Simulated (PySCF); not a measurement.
**C₃H₆AlClNS−, a complex of two parts: NMR shifts**

What NMR shifts should one expect for `[CH3][Al]([CH3])[Cl]` with `N#C[S-]`?

Programs: PySCF 2.14.0. All values are calculated, for the isolated system unless a continuum is named. Atoms count from 0, parts from 1.

## 1. Starting point

13 atoms, charge -1, multiplicity 1; geometry: GFN2-xTB, MD frame. Parts: 1 = atoms 0–9, `[CH3][Al]([CH3])[Cl]`, charge 0; 2 = atoms 10–12, `N#C[S-]`, charge -1.

## 2. Nuclear shieldings: 375 fs

The job: settings as JSON, then the geometry in Å.

```
{"job": {"kind": "nmr", "xc": "PBE0", "basis": "pcSseg-1", "pop": false}, "charge": -1, "multiplicity": 1, "parts": [{"atoms": "0-9", "charge": 0, "multiplicity": 1}, {"atoms": "10-12", "charge": -1, "multiplicity": 1}]}
C      0.770881    -1.716871    -0.596901
Al    -0.407638    -0.091424    -0.768263
C      0.374098     1.626152    -1.438435
Cl    -2.136623    -0.589228    -1.866100
H      1.175441    -1.822616     0.412075
H      1.603005    -1.737217    -1.302681
H      0.191227    -2.650708    -0.762430
H      1.242044     2.036646    -0.862446
H     -0.377035     2.429419    -1.416508
H      0.711728     1.525073    -2.488746
S     -2.041025     0.926796     3.449167
C     -1.592383     0.632995     1.963877
N     -1.135872     0.478482     0.886265
```

Level: GIAO PBE0/pcSseg-1 NMR shielding, non-relativistic, gas phase.

Started as:

```console
OMP_NUM_THREADS=1 python cluster_run.py task.json out
```

The driver reads the jobs from task.json and runs them one after another.

Output:

```text
coarse grid: 12912 points
cycle   1  E = -1272.8941201838  dE =  4.223e-01  |g| = 6.598e-01  |ddm| = 3.323e+00
cycle   2  E = -1272.7697497006  dE =  1.244e-01  |g| = 1.005e+00  |ddm| = 1.417e+00
cycle   3  E = -1272.9900205612  dE = -2.203e-01  |g| = 2.903e-01  |ddm| = 8.545e-01
cycle   4  E = -1273.0098376554  dE = -1.982e-02  |g| = 4.141e-02  |ddm| = 2.366e-01
cycle   5  E = -1273.0101475874  dE = -3.099e-04  |g| = 2.176e-02  |ddm| = 5.671e-02
cycle   6  E = -1273.0102657937  dE = -1.182e-04  |g| = 5.882e-03  |ddm| = 2.518e-02
cycle   7  E = -1273.0102757277  dE = -9.934e-06  |g| = 1.459e-03  |ddm| = 7.865e-03
final grid: 112232 points
cycle   8  E = -1273.0502571372  dE = -1.629e-05  |g| = 9.860e-03  |ddm| = 2.303e-02
cycle   9  E = -1273.0502151096  dE =  4.203e-05  |g| = 1.547e-02  |ddm| = 2.345e-02
cycle  10  E = -1273.0502788344  dE = -6.372e-05  |g| = 3.643e-03  |ddm| = 1.679e-02
cycle  11  E = -1273.0502819701  dE = -3.136e-06  |g| = 5.410e-04  |ddm| = 2.679e-03
cycle  12  E = -1273.0502820251  dE = -5.500e-08  |g| = 2.023e-04  |ddm| = 5.725e-04
cycle  13  E = -1273.0502820352  dE = -1.013e-08  |g| = 2.943e-05  |ddm| = 1.728e-04
cycle  14  E = -1273.0502820354  dE = -1.805e-10  |g| = 8.397e-06  |ddm| = 3.056e-05
converged SCF energy = -1273.0502820354

GIAO shielding tensors (ppm)
atom      isotropic    diamagn.    paramagn.     s11        s22        s33       span
  0 C      195.043     250.744     -55.700    188.719    196.436    199.976     11.258
  1 Al     434.904     794.362    -359.458    387.480    430.426    486.806     99.326
  2 C      191.401     249.605     -58.204    188.033    192.736    193.435      5.402
  3 Cl     981.384    1149.522    -168.138    930.397    966.923   1046.832    116.436
  4 H       32.658      32.122       0.536     28.184     30.431     39.358     11.174
  5 H       32.764      31.001       1.763     28.620     30.108     39.565     10.945
  6 H       32.303      30.200       2.103     27.915     30.529     38.464     10.548
  7 H       32.195      30.953       1.242     28.531     29.365     38.691     10.160
  8 H       32.381      30.242       2.139     28.606     30.422     38.113      9.507
  9 H       32.645      29.783       2.862     28.592     30.024     39.320     10.727
 10 S      789.472    1057.907    -268.434    669.476    671.915   1027.026    357.550
 11 C       41.783     266.316    -224.532    -76.519    -74.114    275.982    352.501
 12 N       93.804     333.087    -239.283    -42.868    -32.651    356.931    399.799

== part 1 alone, relaxed ==
coarse grid: 9144 points
cycle   1  E = -782.0438268186  dE =  2.208e-02  |g| = 5.039e-01  |ddm| = 2.670e+00
cycle   2  E = -782.0317223618  dE =  1.210e-02  |g| = 5.539e-01  |ddm| = 8.790e-01
cycle   3  E = -782.1116208027  dE = -7.990e-02  |g| = 2.559e-02  |ddm| = 4.604e-01
cycle   4  E = -782.1117517713  dE = -1.310e-04  |g| = 1.669e-02  |ddm| = 4.613e-02
cycle   5  E = -782.1118137642  dE = -6.199e-05  |g| = 1.360e-03  |ddm| = 1.673e-02
cycle   6  E = -782.1118141412  dE = -3.770e-07  |g| = 6.549e-04  |ddm| = 2.292e-03
final grid: 78288 points
cycle   7  E = -782.1327333170  dE = -1.640e-05  |g| = 6.538e-03  |ddm| = 1.291e-02
cycle   8  E = -782.1327302224  dE =  3.095e-06  |g| = 7.200e-03  |ddm| = 9.991e-03
cycle   9  E = -782.1327432016  dE = -1.298e-05  |g| = 4.907e-04  |ddm| = 5.377e-03
cycle  10  E = -782.1327432412  dE = -3.968e-08  |g| = 1.017e-04  |ddm| = 5.139e-04
cycle  11  E = -782.1327432438  dE = -2.537e-09  |g| = 2.345e-05  |ddm| = 1.345e-04
cycle  12  E = -782.1327432439  dE = -1.205e-10  |g| = 4.529e-06  |ddm| = 2.806e-05
converged SCF energy = -782.1327432439

GIAO shielding tensors (ppm)
atom      isotropic    diamagn.    paramagn.     s11        s22        s33       span
  0 C      191.261     251.948     -60.687    186.827    187.053    199.904     13.077
  1 Al     308.787     796.594    -487.808    220.933    324.313    381.114    160.181
  2 C      191.392     251.982     -60.589    186.830    187.886    199.461     12.630
  3 Cl     878.932    1149.520    -270.589    707.551    961.368    967.875    260.323
  4 H       31.646      29.389       2.257     27.023     29.290     38.624     11.600
  5 H       31.751      30.784       0.967     27.281     29.053     38.920     11.639
  6 H       31.690      29.779       1.911     27.668     28.697     38.705     11.037
  7 H       31.769      30.842       0.927     27.248     29.107     38.952     11.704
  8 H       31.647      29.434       2.213     27.143     29.151     38.646     11.503
  9 H       31.702      29.706       1.996     27.568     28.846     38.691     11.122

== part 2 alone, relaxed ==
coarse grid: 3776 points
cycle   1  E = -490.7657378381  dE =  2.924e-01  |g| = 4.198e-01  |ddm| = 1.939e+00
cycle   2  E = -490.6810940972  dE =  8.464e-02  |g| = 7.635e-01  |ddm| = 1.187e+00
cycle   3  E = -490.8070426376  dE = -1.259e-01  |g| = 1.449e-01  |ddm| = 6.911e-01
cycle   4  E = -490.8124952466  dE = -5.453e-03  |g| = 1.809e-02  |ddm| = 1.542e-01
cycle   5  E = -490.8125390031  dE = -4.376e-05  |g| = 6.285e-03  |ddm| = 1.661e-02
cycle   6  E = -490.8125458666  dE = -6.863e-06  |g| = 2.914e-03  |ddm| = 7.990e-03
final grid: 33952 points
cycle   7  E = -490.8311833051  dE = -7.297e-06  |g| = 1.724e-03  |ddm| = 1.299e-02
cycle   8  E = -490.8311836731  dE = -3.681e-07  |g| = 1.111e-03  |ddm| = 3.148e-03
cycle   9  E = -490.8311839187  dE = -2.455e-07  |g| = 8.226e-05  |ddm| = 1.273e-03
cycle  10  E = -490.8311839196  dE = -9.502e-10  |g| = 4.593e-05  |ddm| = 1.045e-04
cycle  11  E = -490.8311839200  dE = -4.098e-10  |g| = 2.558e-05  |ddm| = 7.084e-05
converged SCF energy = -490.8311839200

GIAO shielding tensors (ppm)
atom      isotropic    diamagn.    paramagn.     s11        s22        s33       span
  0 S      824.536    1057.810    -233.274    704.105    704.106   1065.395    361.289
  1 C       52.098     260.558    -208.460    -68.065    -68.065    292.423    360.488
  2 N       21.812     344.105    -322.293   -140.810   -140.810    347.057    487.867
```

It took 28 s on 1 thread of Arm Neoverse V2, shared host; peak memory 0.77 GiB.

Shifts follow as δ = σ(reference) − σ, with reference shieldings (ppm) from runs at the same level and on the same kind of geometry: 1H TMS 31.72, 13C TMS 186.9, 15N NH3 267.7, 33S CS2 504, 27Al AlH4- 490.0, 35Cl HCl 950. The references are single molecules in the gas phase, so shifts against H2O, NH3, PH3, H3PO4 or CFCl3 are not on the usual liquid scales and can be off by tens of ppm. Shifts against hydride references such as AlH4− lie on their own scale. Each atom is listed at this fixed geometry, with no averaging over motion; a spectrum would average atoms that exchange fast.

| atoms | environment | σ (ppm) | δ (ppm) |
| --- | --- | --- | --- |
| C11 | carbon bonded to N, S | 41.8 | 145.1 |
| C2 | carbon bonded to Al, 3 H | 191.4 | -4.5 |
| C0 | carbon bonded to Al, 3 H | 195.0 | -8.1 |
| H7 | hydrogen on a carbon bonded to Al | 32.20 | -0.48 |
| H6 | hydrogen on a carbon bonded to Al | 32.30 | -0.59 |
| H8 | hydrogen on a carbon bonded to Al | 32.38 | -0.66 |
| H9 | hydrogen on a carbon bonded to Al | 32.65 | -0.93 |
| H4 | hydrogen on a carbon bonded to Al | 32.66 | -0.94 |
| H5 | hydrogen on a carbon bonded to Al | 32.76 | -1.05 |
| Al1 | aluminium bonded to 2 C, Cl, N | 434.9 | 55.1 |
| Cl3 | chlorine bonded to Al | 981 | -32 |
| S10 | sulfur bonded to C | 789 | -286 |
| N12 | nitrogen bonded to C, Al | 93.8 | 173.9 |

## 3. NMR shieldings: 600 fs

The job: settings as JSON, then the geometry in Å.

```
{"job": {"kind": "nmr", "xc": "PBE0", "basis": "pcSseg-1", "pop": false}, "charge": -1, "multiplicity": 1, "parts": [{"atoms": "0-9", "charge": 0, "multiplicity": 1}, {"atoms": "10-12", "charge": -1, "multiplicity": 1}]}
C      0.610372    -1.725929    -0.909293
Al    -0.592886    -0.108669    -0.924140
C      0.182756     1.542738    -1.701097
Cl    -2.349745    -0.633794    -1.924703
H      1.086397    -1.938689     0.050752
H      1.452374    -1.604380    -1.627859
H      0.122292    -2.665711    -1.176088
H      1.117828     1.956909    -1.308960
H     -0.575320     2.408130    -1.733520
H      0.442562     1.426216    -2.744945
S     -1.846554     1.088104     3.357316
C     -1.463433     0.598207     1.913320
N     -1.229016     0.259506     0.815146
```

Method: GIAO PBE0/pcSseg-1 NMR shielding, non-relativistic, gas phase.

Output:

```text
coarse grid: 12912 points
cycle   1  E = -1272.8901584611  dE =  4.727e-01  |g| = 6.618e-01  |ddm| = 3.327e+00
cycle   2  E = -1272.7728233891  dE =  1.173e-01  |g| = 9.887e-01  |ddm| = 1.431e+00
cycle   3  E = -1272.9882340701  dE = -2.154e-01  |g| = 2.809e-01  |ddm| = 8.526e-01
cycle   4  E = -1273.0067720908  dE = -1.854e-02  |g| = 4.095e-02  |ddm| = 2.295e-01
cycle   5  E = -1273.0070819551  dE = -3.099e-04  |g| = 2.074e-02  |ddm| = 5.472e-02
cycle   6  E = -1273.0071874468  dE = -1.055e-04  |g| = 5.617e-03  |ddm| = 2.348e-02
cycle   7  E = -1273.0071964347  dE = -8.988e-06  |g| = 1.487e-03  |ddm| = 7.577e-03
final grid: 112232 points
cycle   8  E = -1273.0473001576  dE = -1.535e-05  |g| = 1.009e-02  |ddm| = 2.312e-02
cycle   9  E = -1273.0472562756  dE =  4.388e-05  |g| = 1.583e-02  |ddm| = 2.401e-02
cycle  10  E = -1273.0473231543  dE = -6.688e-05  |g| = 3.628e-03  |ddm| = 1.706e-02
cycle  11  E = -1273.0473262535  dE = -3.099e-06  |g| = 5.246e-04  |ddm| = 2.659e-03
cycle  12  E = -1273.0473263049  dE = -5.132e-08  |g| = 1.974e-04  |ddm| = 5.453e-04
cycle  13  E = -1273.0473263144  dE = -9.582e-09  |g| = 2.982e-05  |ddm| = 1.689e-04
cycle  14  E = -1273.0473263146  dE = -1.887e-10  |g| = 8.483e-06  |ddm| = 3.169e-05
converged SCF energy = -1273.0473263146

GIAO shielding tensors (ppm)
atom      isotropic    diamagn.    paramagn.     s11        s22        s33       span
  0 C      194.716     249.846     -55.130    189.814    196.143    198.191      8.377
  1 Al     436.769     793.972    -357.203    396.975    431.463    481.870     84.895
  2 C      193.852     247.167     -53.315    187.709    193.796    200.052     12.343
  3 Cl     984.289    1149.163    -164.874    938.828    971.437   1042.602    103.774
  4 H       32.791      32.254       0.536     28.411     30.458     39.503     11.093
  5 H       32.550      30.648       1.902     28.372     30.297     38.982     10.610
  6 H       32.772      30.524       2.247     28.269     30.829     39.216     10.947
  7 H       32.710      31.444       1.266     28.781     29.515     39.834     11.052
  8 H       31.502      28.378       3.124     27.678     29.136     37.693     10.016
  9 H       33.194      30.135       3.059     29.169     30.658     39.756     10.587
 10 S      800.897    1057.724    -256.827    684.588    686.719   1031.383    346.794
 11 C       44.098     265.383    -221.284    -73.528    -72.314    278.137    351.664
 12 N       99.634     332.651    -233.018    -31.267    -25.722    355.890    387.156
```

Run time: 21 s. Hardware: 1 thread of Arm Neoverse V2, shared host; peak memory 0.79 GiB.

In short: δ C11 142.8, C2 -6.9, C0 -7.8, Al1 53.2, H8 0.21, H5 -0.83 ppm.

## 4. NMR shieldings: 825 fs

The job: settings as JSON, then the geometry in Å.

```
{"job": {"kind": "nmr", "xc": "PBE0", "basis": "pcSseg-1", "pop": false}, "charge": -1, "multiplicity": 1, "parts": [{"atoms": "0-9", "charge": 0, "multiplicity": 1}, {"atoms": "10-12", "charge": -1, "multiplicity": 1}]}
C      0.800429    -1.590426    -0.842576
Al    -0.483279    -0.063831    -1.019613
C      0.276907     1.571156    -1.848942
Cl    -2.216572    -0.584924    -2.040812
H      1.552317    -1.400910    -0.032245
H      1.370140    -1.595730    -1.771733
H      0.476533    -2.612161    -0.693779
H      1.190780     1.939801    -1.303760
H     -0.333198     2.463102    -1.906158
H      0.625570     1.429067    -2.884708
S     -1.790544     1.160146     3.296600
C     -1.348963     0.851283     1.794523
N     -0.954816     0.494796     0.751427
```

With the program's defaults for keys left out, this is: GIAO PBE0/pcSseg-1 NMR shielding, non-relativistic, gas phase.

Output:

```text
coarse grid: 12912 points
cycle   1  E = -1272.8914679383  dE =  4.515e-01  |g| = 6.632e-01  |ddm| = 3.331e+00
cycle   2  E = -1272.7813188611  dE =  1.101e-01  |g| = 9.761e-01  |ddm| = 1.415e+00
cycle   3  E = -1272.9903845113  dE = -2.091e-01  |g| = 2.758e-01  |ddm| = 8.322e-01
cycle   4  E = -1273.0081239680  dE = -1.774e-02  |g| = 4.222e-02  |ddm| = 2.244e-01
cycle   5  E = -1273.0084542563  dE = -3.303e-04  |g| = 2.082e-02  |ddm| = 5.529e-02
cycle   6  E = -1273.0085614209  dE = -1.072e-04  |g| = 5.714e-03  |ddm| = 2.421e-02
cycle   7  E = -1273.0085708918  dE = -9.471e-06  |g| = 1.443e-03  |ddm| = 7.774e-03
final grid: 112232 points
cycle   8  E = -1273.0485040914  dE = -1.588e-05  |g| = 1.002e-02  |ddm| = 2.295e-02
cycle   9  E = -1273.0484619512  dE =  4.214e-05  |g| = 1.556e-02  |ddm| = 2.381e-02
cycle  10  E = -1273.0485267883  dE = -6.484e-05  |g| = 3.570e-03  |ddm| = 1.697e-02
cycle  11  E = -1273.0485297983  dE = -3.010e-06  |g| = 5.338e-04  |ddm| = 2.632e-03
cycle  12  E = -1273.0485298518  dE = -5.352e-08  |g| = 1.984e-04  |ddm| = 5.598e-04
cycle  13  E = -1273.0485298615  dE = -9.669e-09  |g| = 2.789e-05  |ddm| = 1.676e-04
cycle  14  E = -1273.0485298617  dE = -1.651e-10  |g| = 8.232e-06  |ddm| = 3.074e-05
converged SCF energy = -1273.0485298617

GIAO shielding tensors (ppm)
atom      isotropic    diamagn.    paramagn.     s11        s22        s33       span
  0 C      195.869     250.087     -54.219    191.002    196.268    200.337      9.335
  1 Al     436.498     794.129    -357.630    389.343    443.672    476.479     87.137
  2 C      194.776     248.305     -53.529    190.636    195.489    198.203      7.567
  3 Cl     989.128    1149.134    -160.005    933.872    982.859   1050.653    116.781
  4 H       32.288      31.616       0.672     28.147     29.894     38.823     10.676
  5 H       33.145      30.865       2.281     28.882     31.121     39.432     10.550
  6 H       32.894      31.013       1.881     28.797     29.870     40.015     11.219
  7 H       32.422      31.024       1.398     28.569     29.722     38.974     10.405
  8 H       32.944      30.517       2.426     29.101     30.233     39.498     10.397
  9 H       32.935      29.784       3.151     28.905     30.124     39.777     10.871
 10 S      787.348    1057.664    -270.317    663.566    668.776   1029.701    366.135
 11 C       42.951     266.776    -223.825    -74.872    -73.397    277.123    351.994
 12 N       92.733     332.947    -240.214    -40.754    -37.280    356.233    396.987
```

Wall time 22 s (1 thread of Arm Neoverse V2, shared host); peak memory 0.79 GiB.

In short: δ C11 144.0, C2 -7.9, C0 -8.9, Al1 53.5, H4 -0.57, H7 -0.70 ppm.

## 5. NMR shieldings: 1050 fs

The job: settings as JSON, then the geometry in Å.

```
{"job": {"kind": "nmr", "xc": "PBE0", "basis": "pcSseg-1", "pop": false}, "charge": -1, "multiplicity": 1, "parts": [{"atoms": "0-9", "charge": 0, "multiplicity": 1}, {"atoms": "10-12", "charge": -1, "multiplicity": 1}]}
C      1.115222    -1.353834    -0.406416
Al    -0.160418     0.181708    -0.891196
C      0.727616     1.784731    -1.749215
Cl    -1.819734    -0.438379    -2.012230
H      1.764051    -1.104538     0.408090
H      1.721074    -1.701146    -1.229894
H      0.515046    -2.255599    -0.113783
H      1.533657     2.273959    -1.202630
H     -0.006607     2.578691    -2.069633
H      1.108629     1.359768    -2.703903
S     -1.849477     0.828354     3.340554
C     -1.147304     0.771111     1.913835
N     -0.727554     0.837289     0.802046
```

Level: GIAO PBE0/pcSseg-1 NMR shielding, non-relativistic, gas phase.

Output:

```text
coarse grid: 12912 points
cycle   1  E = -1272.8889333485  dE =  3.806e-01  |g| = 6.643e-01  |ddm| = 3.326e+00
cycle   2  E = -1272.7517861505  dE =  1.371e-01  |g| = 1.034e+00  |ddm| = 1.435e+00
cycle   3  E = -1272.9852533981  dE = -2.335e-01  |g| = 2.965e-01  |ddm| = 8.759e-01
cycle   4  E = -1273.0059552757  dE = -2.070e-02  |g| = 4.418e-02  |ddm| = 2.431e-01
cycle   5  E = -1273.0063141317  dE = -3.589e-04  |g| = 2.303e-02  |ddm| = 6.118e-02
cycle   6  E = -1273.0064480499  dE = -1.339e-04  |g| = 6.396e-03  |ddm| = 2.728e-02
cycle   7  E = -1273.0064599332  dE = -1.188e-05  |g| = 1.398e-03  |ddm| = 8.267e-03
cycle   8  E = -1273.0064603090  dE = -3.759e-07  |g| = 2.607e-04  |ddm| = 1.316e-03
final grid: 112232 points
cycle   9  E = -1273.0463385873  dE = -1.927e-05  |g| = 8.888e-03  |ddm| = 2.176e-02
cycle  10  E = -1273.0462982541  dE =  4.033e-05  |g| = 1.480e-02  |ddm| = 2.131e-02
cycle  11  E = -1273.0463551371  dE = -5.688e-05  |g| = 3.616e-03  |ddm| = 1.550e-02
cycle  12  E = -1273.0463581387  dE = -3.002e-06  |g| = 5.468e-04  |ddm| = 2.553e-03
cycle  13  E = -1273.0463581998  dE = -6.113e-08  |g| = 1.887e-04  |ddm| = 6.068e-04
cycle  14  E = -1273.0463582088  dE = -8.986e-09  |g| = 3.596e-05  |ddm| = 1.792e-04
cycle  15  E = -1273.0463582091  dE = -2.756e-10  |g| = 9.896e-06  |ddm| = 3.649e-05
converged SCF energy = -1273.0463582091

GIAO shielding tensors (ppm)
atom      isotropic    diamagn.    paramagn.     s11        s22        s33       span
  0 C      194.101     251.054     -56.953    191.406    193.563    197.335      5.929
  1 Al     436.697     794.779    -358.082    388.849    447.323    473.919     85.070
  2 C      191.411     249.835     -58.424    187.748    190.518    195.966      8.218
  3 Cl     994.672    1150.090    -155.418    941.331    984.690   1057.996    116.665
  4 H       33.204      33.077       0.127     28.929     30.833     39.849     10.920
  5 H       33.194      31.501       1.693     29.113     30.338     40.130     11.017
  6 H       32.128      31.190       0.938     28.521     29.965     37.896      9.375
  7 H       32.676      31.086       1.590     28.623     29.873     39.533     10.910
  8 H       31.966      29.154       2.812     28.242     29.613     38.043      9.802
  9 H       32.650      29.554       3.096     28.831     30.646     38.472      9.641
 10 S      770.897    1057.475    -286.577    641.305    645.921   1025.467    384.162
 11 C       35.732     264.656    -228.924    -85.729    -80.842    273.767    359.497
 12 N       87.584     333.578    -245.993    -51.500    -40.258    354.511    406.011
```

Run time: 22 s. Hardware: 1 thread of Arm Neoverse V2, shared host; peak memory 0.79 GiB.

In short: δ C11 151.2, C2 -4.5, C0 -7.2, Al1 53.3, H8 -0.25, H6 -0.41 ppm.

(Part 1 of 2 ends here.)
